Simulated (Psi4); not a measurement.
# SnH4S (Sn(SH)H3) at B3LYP/def2-TZVPD (core potential, sweep point 4)

Aim: the vertical singlet–triplet gap of SnH4S (Sn(SH)H3) at B3LYP/def2-TZVPD (core potential, sweep point 4), from 2 runs. The job is set up through a Python script.

Program for the calculation: Psi4 1.11.

### Step 1. Starting point

The species is SnH4S (6 atoms), meant as a singlet with charge 0. As SMILES, `[H][Sn]([H])([H])[SH]`. Geometry: a GFN2-xTB relaxation, a rough one for these elements and not checked as a minimum.

Bond lengths: Sn1–S2 2.389 Å, S2–H3 1.324 Å, Sn1–H4 1.663 Å, Sn1–H5 1.673 Å, Sn1–H6 1.676 Å. Angles: Sn1–S2–H3 95.6°, S2–Sn1–H4 106.7°, S2–Sn1–H5 110.6°, S2–Sn1–H6 110.3°, H4–Sn1–H5 110.1°, H4–Sn1–H6 110.0°, H5–Sn1–H6 109.1°.

### Step 2. The energy at B3LYP/def2-TZVPD (core potential, sweep point 4)

File calc.py:

```python
import psi4

psi4.set_memory('1600 MB')
psi4.set_num_threads(1)
psi4.set_output_file('output.dat', False)

m = psi4.geometry("""
0 1
Sn     0.200320    -0.012540    -0.547580
S      0.253630     0.008640     1.840730
H     -1.059420     0.065470     1.998090
H      1.781600    -0.013620    -1.062170
H     -0.593590     1.340570    -1.129870
H     -0.582540    -1.388520    -1.099190
units angstrom
symmetry c1
""")

psi4.set_options({
    'basis': 'def2-TZVPD',
    'puream': True,
    'scf_type': 'pk',
    'dft_radial_points': 99,
    'dft_spherical_points': 590,
})

e = psi4.energy("b3lyp")
print(f'total energy {e:.8f} hartree = {e * 27.211386:.5f} eV')
```

The run is started by

```bash
$ python calc.py
```

output.dat:

```text
[...]
    !!!  WARNING: ECP capability is in beta. Please check occupations closely.  !!!
[...]
  Running in c1 symmetry.
[...]
  Nuclear repulsion =  117.999332221613912
[...]
  Multiplicity = 1
[...]
  Nalpha       = 21
  Nbeta        = 21
[...]
    Number of basis functions: 138
[...]
   @RKS iter   1:  -614.67903004237803   -8.49071e-01   5.95865e-03 ADIIS/DIIS
[...]
   @RKS iter   8:  -615.00492295828053   -4.77021e-08   7.19246e-07 DIIS
[...]
    Orbital Energies [Eh]
    ---------------------
    Doubly Occupied:
       1A    -88.851892     2A     -7.930453     3A     -5.892687
       4A     -5.890304     5A     -5.885299     6A     -5.112282
       7A     -3.454310     8A     -3.451849     9A     -3.451380
      10A     -1.039503    11A     -1.038240    12A     -1.037689
      13A     -1.032693    14A     -1.032590    15A     -0.724645
      16A     -0.529287    17A     -0.410618    18A     -0.346060
      19A     -0.341786    20A     -0.316341    21A     -0.260469
[...]
  @RKS Final Energy:  -615.00492295828053
   => Energetics <=
    Nuclear Repulsion Energy =            117.9993322216139120
    One-Electron Energy =               -1163.9969336435831337
    Two-Electron Energy =                 467.6252355299401415
    DFT Exchange-Correlation Energy =     -36.6325570662514863
    Empirical Dispersion Energy =           0.0000000000000000
    VV10 Nonlocal Energy =                  0.0000000000000000
    Total Energy =                       -615.0049229582805310
[...]
 Multipole Moments:
 ------------------------------------------------------------------------------------
     Multipole            Electronic (a.u.)      Nuclear  (a.u.)        Total (a.u.)
 ------------------------------------------------------------------------------------
 L = 1.  Multiply by 2.5417464519 to convert [e a0] to [Debye]
 Dipole X            :          0.7303114           -0.9838594           -0.2535480
 Dipole Y            :         -0.3586916            0.3700794            0.0113879
 Dipole Z            :        -35.0398716           34.5741489           -0.4657227
 Magnitude           :                                                    0.5303904
[...]
```

The script printed:

```text
total energy -615.00492296 hartree = -16735.13635 eV
```

Run time: 45 s. Hardware: 1 thread of Intel Xeon Platinum 8259CL at 2.50GHz (Skylake/Cascade Lake), shared host; peak memory 1.1 GiB.

### Step 3. The triplet at the same level

File calc.py:

```python
import psi4

psi4.set_memory('1600 MB')
psi4.set_num_threads(1)
psi4.core.set_output_file('output.dat', False)

m = psi4.geometry("""
0 3
Sn     0.200320    -0.012540    -0.547580
S      0.253630     0.008640     1.840730
H     -1.059420     0.065470     1.998090
H      1.781600    -0.013620    -1.062170
H     -0.593590     1.340570    -1.129870
H     -0.582540    -1.388520    -1.099190
symmetry c1
""")

options = {'basis': 'def2-TZVPD', 'reference': 'uks', 'puream': True, 'scf_type': 'pk', 'dft_radial_points': 99, 'dft_spherical_points': 590, 'maxiter': 150}
psi4.set_options(options)

e, wfn = psi4.energy("b3lyp", return_wfn=True)
print(f'b3lyp energy: {e:.10f} Eh')
```

The run is started by

```bash
$ python calc.py
```

output.dat:

```text
[...]
    !!!  WARNING: ECP capability is in beta. Please check occupations closely.  !!!
[...]
  Running in c1 symmetry.
[...]
  Nuclear repulsion =  117.999332221613912
[...]
  Multiplicity = 3
[...]
  Nalpha       = 22
  Nbeta        = 20
[...]
    Number of basis functions: 138
[...]
   @UKS iter   1:  -614.40975101891354   -5.79792e-01   6.38235e-03 ADIIS/DIIS
[...]
   @UKS iter  13:  -614.82441097931326   -3.38660e-07   8.06856e-07 DIIS
[...]
   @S^2 Observed:                2.005774996E+00
[...]
    Orbital Energies [Eh]
    ---------------------
    Alpha Occupied:
       1A    -88.938974     2A     -8.016749     3A     -5.984176
       4A     -5.975192     5A     -5.971613     6A     -5.093924
       7A     -3.436536     8A     -3.433332     9A     -3.431808
      10A     -1.023505    11A     -1.021693    12A     -1.019685
      13A     -1.014855    14A     -1.014392    15A     -0.808630
      16A     -0.537511    17A     -0.469809    18A     -0.385332
      19A     -0.370110    20A     -0.335452    21A     -0.333890
      22A     -0.099014
    Alpha Virtual:
      23A     -0.041088    24A     -0.001164    25A      0.006877
[...]
  @UKS Final Energy:  -614.82441097931326
   => Energetics <=
    Nuclear Repulsion Energy =            117.9993322216139120
    One-Electron Energy =               -1162.9527698098329438
    Two-Electron Energy =                 466.7218158528966683
    DFT Exchange-Correlation Energy =     -36.5927892439908575
    Empirical Dispersion Energy =           0.0000000000000000
    VV10 Nonlocal Energy =                  0.0000000000000000
    Total Energy =                       -614.8244109793131429
[...]
 Multipole Moments:
 ------------------------------------------------------------------------------------
     Multipole            Electronic (a.u.)      Nuclear  (a.u.)        Total (a.u.)
 ------------------------------------------------------------------------------------
 L = 1.  Multiply by 2.5417464519 to convert [e a0] to [Debye]
 Dipole X            :          0.8155127           -0.9838594           -0.1683466
 Dipole Y            :         -0.3610553            0.3700794            0.0090242
 Dipole Z            :        -33.9831578           34.5741489            0.5909911
 Magnitude           :                                                    0.6145669
[...]
```

On the terminal:

```text
b3lyp energy: -614.8244109793 Eh
```

Run time: 87 s. Hardware: 1 thread of Intel Xeon Platinum 8259CL at 2.50GHz (Skylake/Cascade Lake), shared host; peak memory 1.1 GiB.

### Step 4. Outcome

Level: B3LYP/def2-TZVPD (core potential, sweep point 4).

```
                                        quantity          value
                           singlet: total energy  -615.00492 Eh
                          singlet: dipole moment         1.35 D
                            singlet: HOMO energy       -7.09 eV
                            singlet: LUMO energy       -0.96 eV
                          singlet: HOMO–LUMO gap        6.12 eV
                           triplet: total energy  -614.82441 Eh
                          triplet: dipole moment         1.56 D
     triplet: HOMO energy (highest over α and β)       -2.69 eV
                                   triplet: ⟨S²⟩          2.006
vertical energy of the triplet above the singlet       4.912 eV
```

At this shape the triplet lies 4.91 eV (113 kcal/mol) above the singlet.
